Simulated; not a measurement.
# Sn2SeS (ordered alloy on rocksalt lattice): Wannier functions and tight-binding models, part 2 of 4

Where do the localised orbitals of Sn2SeS (ordered alloy on rocksalt lattice) sit, how far are they spread, and how do the settings change that? Plan: PBE, anion s p, 6×6×6; PBE, anion s p, 4×4×4; PBE, anion p, 6×6×6; PBE, all s p, disentangled, 6×6×6; r2SCAN, anion s p, 6×6×6; r2SCAN, all s p, disentangled, 6×6×6; r2SCAN, anion p, 6×6×6 (level, trial orbitals, Wannier mesh).

Plane waves, PAW; no spin-orbit coupling unless a run is so named. The steps go on from the part before.

## 4. PBE, anion p, 6×6×6

Input file input.yaml:

```yaml
crystal:
  lattice:
    - [2.0901542605, 1.206751125, 6.8119167978]
    - [-2.0901542605, 1.206751125, 6.8119167978]
    - [0.0, -2.41350225, 6.8119167978]
  atoms:
    - { symbol: S, position: [1.0, 0.0, 0.0] }
    - { symbol: Se, position: [0.5, 0.5, 0.5] }
    - { symbol: Sn, position: [0.2533390305, 0.2533390305, 0.2533390305] }
    - { symbol: Sn, position: [0.7466609695, 0.7466609695, 0.7466609695] }
kpoints:
  mp_grid: { grid: [6, 6, 6] }
  band_path:
    path:
      - [[0.0, 0.0, 0.0], [0.5, 0.5, 0.5], [0.8124112226092, 0.1875887773908, 0.5]]
      - [[0.5, -0.1875887773908, 0.1875887773908], [0.5, -1.692070913225e-16, -1.919159472877e-16], [0.0, 0.0, 0.0], [0.3437943886954, -0.3437943886954, 3.131360016649e-18]]
      - [[0.6562056113046, -3.791991936279e-17, 0.3437943886954], [0.5, 9.014601695994e-17, 0.5], [0.0, 0.0, 0.0]]
    npoints: 10
hamiltonian:
  xc: pbe
scf:
  occupations: { method: fermi_dirac, width: 0.02 }
  n_extra_bands: 6
output:
  forces: false
  stress: false
  eigenvalues: true
  wannier:
    kmesh: [6, 6, 6]
    projections: [{ species: S, l: p, shell: 3 }, { species: Se, l: p, shell: 4 }]
    minimise: true
    write_hr: true
    conv_tol: 1.0e-08
    max_iter: 3000
  write_density: true
  write_potential: true
  elf: true
  volumetric_format: npy
```

The run is started by

```console
$ dft run input.yaml --threads 4 --pin off --max-ram 3686MiB --backend cpu --events-out ev --progress --plain --runs-dir out
```

What it wrote:

```text
Warning: RAYON_NUM_THREADS=4 ignored (pool sized by the plan → 4); use --threads N
basis.fft_grid_basis auto: the FFT boxes are laid along the combinations [[1, -1, 0], [0, 1, 0], [0, -1, 1]] of the cell's own vectors, 4.180, 7.227 and 4.180 Å long. The dense box has 30×50×30 points. Along the cell's own vectors, as sized, it would have 50×50×50, 2.78 times as many. Of the 12 symmetry operations that the crystal satisfies within crystal.symmetry.tolerance (time reversal apart; of a slab, those that keep its plane) the dense box along the cell's own vectors carries 12, and the one as laid loses 8 of those. basis.fft_grid_basis: typed keeps the cell's own vectors: state it where this run's energies or levels are differenced outside the engine with another run's, or held beside a run that keeps those vectors. Those combinations have planes normal to reciprocal vector 3, as the cell's own vectors have. Each planar average written beside output.write_density, output.write_potential has a row for each plane of the box: 30. The volumetric files lie along those combinations, not along the cell's own vectors: a cube or XSF file states them, and fields.json those of NumPy files.
scf.n_extra_bands = 6 over 25 filled bands (N_el = 50.0): the run solves 31 bands
Engine: dft, aarch64-unknown-linux-gnu
Pseudopotentials: kind: paw
Pseudopotential: S, paw, valence charge 6, recommended cutoff 420 eV (normal), S.paw
Pseudopotential: Se, paw, valence charge 16, recommended cutoff 420 eV (normal), Se.paw
Pseudopotential: Sn, paw, valence charge 14, recommended cutoff 420 eV (normal), Sn.paw
Functional definition: PBE
  parameter kappa = 0.804
  parameter beta = 0.06672455060314922
  exchange = pbe_x(kappa = kappa, mu = beta*pi^2/3)
  correlation = pbe_c(beta = beta)
Crystal: 4 atoms, lattice volume = 103.090 Å³
Basis set: ecut = 420 eV, 1973 PW (Γ), FFT grids on a1−a2, a2, −a2+a3
Bands: 31, of which v1, the nominal top of the filled ones, is band 25 counted from 1 (24 counted from 0)
Symmetry: 12 space group operations
Space group: R-3m (ITA 166), of the structure as read, at distance tolerance 4.7e-5 Å
k-points: 32 of 216
Non-local potential: S, projectors of the file, l = 0: 2, l = 1: 2, l = 2: 2
Non-local potential: Se, projectors of the file, l = 0: 2, l = 1: 2, l = 2: 3, l = 3: 1
Non-local potential: Sn, projectors of the file, l = 0: 2, l = 1: 2, l = 2: 2, l = 3: 2
PAW form: soft (Blöchl's): semilocal exchange-correlation on the pseudo side does not see the compensation charge
PAW one-centre angular grid: S, 110 points (default); XC on 64 Gauss nodes
PAW one-centre angular grid: Se, 590 points (default); XC on 64 Gauss nodes
PAW one-centre angular grid: Sn, 590 points (default); XC on 64 Gauss nodes
Initial density: superposition of atomic densities (neutral atoms: chi_scale 0, normalization atom), corrected by the library's trained network
Initial wavefunctions: pseudopotential atomic-orbital guess
Functional: x = pbe(κ = 0.804, μ = 0.2195149727645171), c = pbe(β = 0.06672455060314922)
SCF iter   1: F=—  HF=-18421.253007 eV  |F-HF|=—  |Δ(HF+E_count)|=         —  Δρ=8.53e-4  dr2=2.02e-3  ethr=1.77e-3  ⟨swp⟩=8.0  Hψ=4564  notcnv=0
preconditioner: auto → Resta (q_TF=auto, 2.418 Å⁻¹)  ε∞=2.9  [insulator: Δε(μ)=0.566 eV  Ē_g=16.688 eV  σ=0.020 eV  W_gap=1.00  n_scr=28 (ndim 8)  ℏωp=23.1 eV  f_vac=0.003  D(μ)=0.00/eV (n_scr^D=0)  ε∞_Penn≈2.9]
SCF iter   2: F=—  HF=-18421.251483 eV  |F-HF|=—  |Δ(HF+E_count)|=   1.52e-3  Δρ=4.73e-4  dr2=5.39e-4  ethr=4.04e-6  ⟨swp⟩=2.2  Hψ=2051  notcnv=0  defer=27
SCF iter   3: F=—  HF=-18421.251480 eV  |F-HF|=—  |Δ(HF+E_count)|=   3.10e-6  Δρ=1.92e-4  dr2=2.98e-5  ethr=1.08e-6  ⟨swp⟩=2.0  Hψ=1743  notcnv=0  defer=27
SCF iter   4: F=—  HF=-18421.251463 eV  |F-HF|=—  |Δ(HF+E_count)|=   1.72e-5  Δρ=8.27e-5  dr2=5.35e-6  ethr=5.95e-8  ⟨swp⟩=2.0  Hψ=1744  notcnv=0  defer=27
SCF iter   5: F=—  HF=-18421.251462 eV  |F-HF|=—  |Δ(HF+E_count)|=   7.17e-7  Δρ=1.51e-5  dr2=2.80e-7  ethr=1.07e-8  ⟨swp⟩=2.0  Hψ=1589  notcnv=0  defer=27
SCF iter   6: F=-18421.251462 eV  HF=-18421.251462 eV  |F-HF|=3.67e-8  |Δ(HF+E_count)|=   1.42e-7  Δρ=7.74e-6  dr2=5.12e-8  ethr=2.00e-10  ⟨swp⟩=6.8  Hψ=3760  notcnv=0
SCF 1 converged in 6 iterations: F = -18421.251462 eV  dr2 = 5.12e-8
NSCF: frozen V_eff on 73 k-points
NSCF: frozen V_eff on 35 k-points
the Wannier pass solved 35 of the 216 points of its mesh, and has the states at the others by symmetry: states obtained by the crystal's operations at points that were solved too leave a residual of 1.75e-13 eV (read by the count's bands and the next), within 8.33e-6 eV
SCF converged after 6 iterations
Free energy (F): -18421.251462 eV
Harris-Foulkes:  -18421.251462 eV  (|F-HF|=3.67e-8)
Internal energy: -18421.251462 eV  (E = F + TS)
E sigma→0 (E₀):  -18421.251462 eV
Entropy (-TS):   -0.000000 eV (-0.000 meV/atom)
Fermi energy:    9.190085 eV
--- Per-component energies (eV) ---
  E_band       = -577.734437
  E_kinetic    = 594.208580
  E_local      = -4587.695092  (includes V_loc(G=0)·N_el)
  E_nonlocal   = -632.880765
  E_hartree    = 2455.764341
  E_xc         = -968.133347
  E_vxc        = -378.950571  (∫ρ·V_xc dr)
  E_paw        = -10776.462386  (= ΣΔE_a)
  E_vpaw       = -483.953987  (= ΣTr[D̂ρ^β])
  E_aug_tail   = -0.000618  (compensation charges beyond the density's cutoff)
  E_ewald      = -4506.052174
  E_smearing   = -0.000000  (= −TS)
  E_closure    = -0.000000  (closes the sum)
  Σ components = -18421.251462   (vs F -18421.251462, Δ=0.00e0)
--- Band table (eV; the first three rows and the last of 32) ---
  k-point 0: bands = ["-38.7982", "-38.7966", "-38.7966", "-38.7873", "-38.7873", "-12.7269", "-12.7269", "-12.7215", "-12.7215", "-12.7185", "-12.7161", "-12.7148", "-12.7148", "-12.7022", "-12.7022", "-5.0364", "-4.0000", "0.7695", "3.9585", "6.3389", "6.3389", "6.5270", "6.9392", "6.9392", "8.9098", "9.5229", "10.2433", "10.2433", "13.4817", "13.4817", "13.4955"]
  k-point 1: bands = ["-38.7982", "-38.7966", "-38.7966", "-38.7873", "-38.7873", "-12.7300", "-12.7226", "-12.7219", "-12.7184", "-12.7184", "-12.7155", "-12.7138", "-12.7135", "-12.7058", "-12.7030", "-4.8474", "-3.9068", "1.0472", "3.0793", "5.2998", "6.1050", "6.3881", "6.6192", "7.5578", "7.9757", "10.1745", "10.8502", "11.3683", "12.4533", "12.8699", "12.9590"]
  k-point 2: bands = ["-38.7982", "-38.7967", "-38.7966", "-38.7873", "-38.7872", "-12.7361", "-12.7273", "-12.7220", "-12.7173", "-12.7143", "-12.7141", "-12.7090", "-12.7074", "-12.7064", "-12.7038", "-4.3648", "-3.7474", "1.5403", "1.9783", "3.9776", "5.7003", "5.9691", "6.1515", "6.9915", "7.5890", "10.6028", "11.4633", "11.7988", "12.3748", "12.4844", "13.7303"]
  k-point 31: bands = ["-38.7982", "-38.7966", "-38.7966", "-38.7873", "-38.7873", "-12.7234", "-12.7234", "-12.7216", "-12.7216", "-12.7178", "-12.7167", "-12.7129", "-12.7129", "-12.7076", "-12.7076", "-4.6720", "-4.5130", "2.1302", "2.2130", "6.3364", "6.3364", "6.8730", "6.8730", "7.8323", "7.8788", "11.1417", "11.1856", "11.3474", "11.3474", "11.5949", "11.5949"]
Wannier search: line search 1 of at most 3000: gauge-dependent spread (as the search counts it) 0.4496091 Å², largest recent change 1.9e-2 Å² and fall left 2.0e-4 Å² against conv_tol 1.0e-8 Å², 0 stops escaped
```

It took 4.2 s on 4 threads of Arm Neoverse V2, shared host; peak memory 0.56 GiB.

wannier.win, as written (k points left out):

```
! dft wannier90 interface
! projections by site (counted from 0) and shell: 0 3P, 1 4P
! states of the run's bands (counted from 1): combinations of 18-25
! their least projectability: 0.6689
num_bands = 6
num_wann  = 6
num_iter  = 2000
conv_tol = 1e-8
conv_window = 5
guiding_centres = true
write_hr = true

begin unit_cell_cart
Ang
  2.09015426054545  1.2067511249737595  6.8119167978
  -2.09015426054545  1.2067511249737595  6.8119167978
  0.0  -2.413502249947518  6.8119167978
end unit_cell_cart

begin atoms_frac
S  1.0  0.0  0.0
Se  0.5  0.5  0.5
Sn  0.2533390305  0.2533390305  0.2533390305
Sn  0.7466609695  0.7466609695  0.7466609695
end atoms_frac

mp_grid = 6 6 6
```

wannier.win names the bands that the functions span: combinations of 18-25 (counted from 1; 25 are filled). Combinations are drawn from entangled bands, so such a model needn't follow any one band.

The head of wannier.spreads.toml:

```toml
omega_i_ang2 = 21.759982755772498
omega_d_ang2 = 0.000000000000000001289296645381123
omega_od_ang2 = 0.4026254875936356
omega_total_ang2 = 22.162608243366133
least_projectability = 0.6689015155354412
b_vectors_match_mmn = true
n_iter = 27
converged = true
rejected_fitted_steps = 2
```

The functions (centres in Å, on-site energies from the highest level of the last filled band):

| n | x | y | z | spread (Å²) | on-site (eV) | nearest atoms | distance (Å) |
| --- | --- | --- | --- | --- | --- | --- | --- |
| 1 | 2.090 | 1.207 | 6.812 | 3.489 | -4.180 | S1 | 0.00 |
| 2 | 2.090 | 1.207 | 6.812 | 3.489 | -4.180 | S1 | 0.00 |
| 3 | 2.090 | 1.207 | 6.812 | 3.489 | -4.180 | S1 | 0.00 |
| 4 | 0.000 | 0.000 | 10.218 | 3.898 | -4.015 | Se2 | 0.00 |
| 5 | 0.000 | 0.000 | 10.218 | 3.898 | -4.015 | Se2 | 0.00 |
| 6 | 0.000 | 0.000 | 10.218 | 3.898 | -4.015 | Se2 | 0.00 |

The largest hoppings ⟨m, 0|H|n, R⟩, one of each Hermitian pair (signs follow the phases of the functions):

| m | n | R | distance (Å) | t (eV) |
| --- | --- | --- | --- | --- |
| 4 | 6 | 1 0 -1 | 4.18 | 0.428 |
| 6 | 4 | 1 0 -1 | 4.18 | 0.428 |
| 4 | 5 | 1 -1 0 | 4.18 | 0.428 |
| 5 | 4 | 1 -1 0 | 4.18 | 0.428 |
| 5 | 6 | 0 1 -1 | 4.18 | -0.428 |
| 6 | 5 | 0 1 -1 | 4.18 | -0.428 |
| 3 | 4 | 1 -1 0 | 4.17 | -0.384 |
| 4 | 3 | 0 0 1 | 4.17 | -0.384 |
| 2 | 4 | 1 0 -1 | 4.17 | -0.384 |
| 4 | 2 | 0 1 0 | 4.17 | -0.384 |
| 2 | 6 | 0 0 0 | 4.17 | 0.384 |
| 2 | 6 | 1 -1 -1 | 4.17 | 0.384 |
| 3 | 5 | 0 0 0 | 4.17 | 0.384 |
| 3 | 5 | 1 -1 -1 | 4.17 | 0.384 |

Interpolated bands at the corners of the path, eV from the highest level of the last filled band:

| point | e1 | e2 | e3 | e4 | e5 | e6 |
| --- | --- | --- | --- | --- | --- | --- |
| Γ | -8.32 | -2.75 | -2.75 | -2.56 | -2.15 | -2.15 |
| T | -5.83 | -4.91 | -2.75 | -2.75 | -2.21 | -2.21 |
| H_2 | -5.44 | -5.34 | -4.92 | -4.81 | -3.45 | -3.29 |
| H_0 | -5.44 | -5.34 | -4.92 | -4.81 | -3.45 | -3.29 |
| L | -6.25 | -6.23 | -4.34 | -4.23 | -3.56 | -3.13 |
| Γ | -8.32 | -2.75 | -2.75 | -2.56 | -2.15 | -2.15 |
| S_0 | -5.83 | -5.22 | -5.12 | -4.49 | -3.29 | -3.17 |
| S_2 | -5.83 | -5.22 | -5.12 | -4.49 | -3.29 | -3.17 |
| F | -8.34 | -5.83 | -4.01 | -3.97 | -2.33 | -2.30 |
| Γ | -8.32 | -2.75 | -2.75 | -2.56 | -2.15 | -2.15 |

Along the path each interpolated band stays within 1.76, 1.96, 0.75, 0.35, 0.59, 0.75 eV of the nearest computed level, from the lowest band up.

Misses of an eV or more mean that the model does not follow those bands.

[end of part 2 of 4]
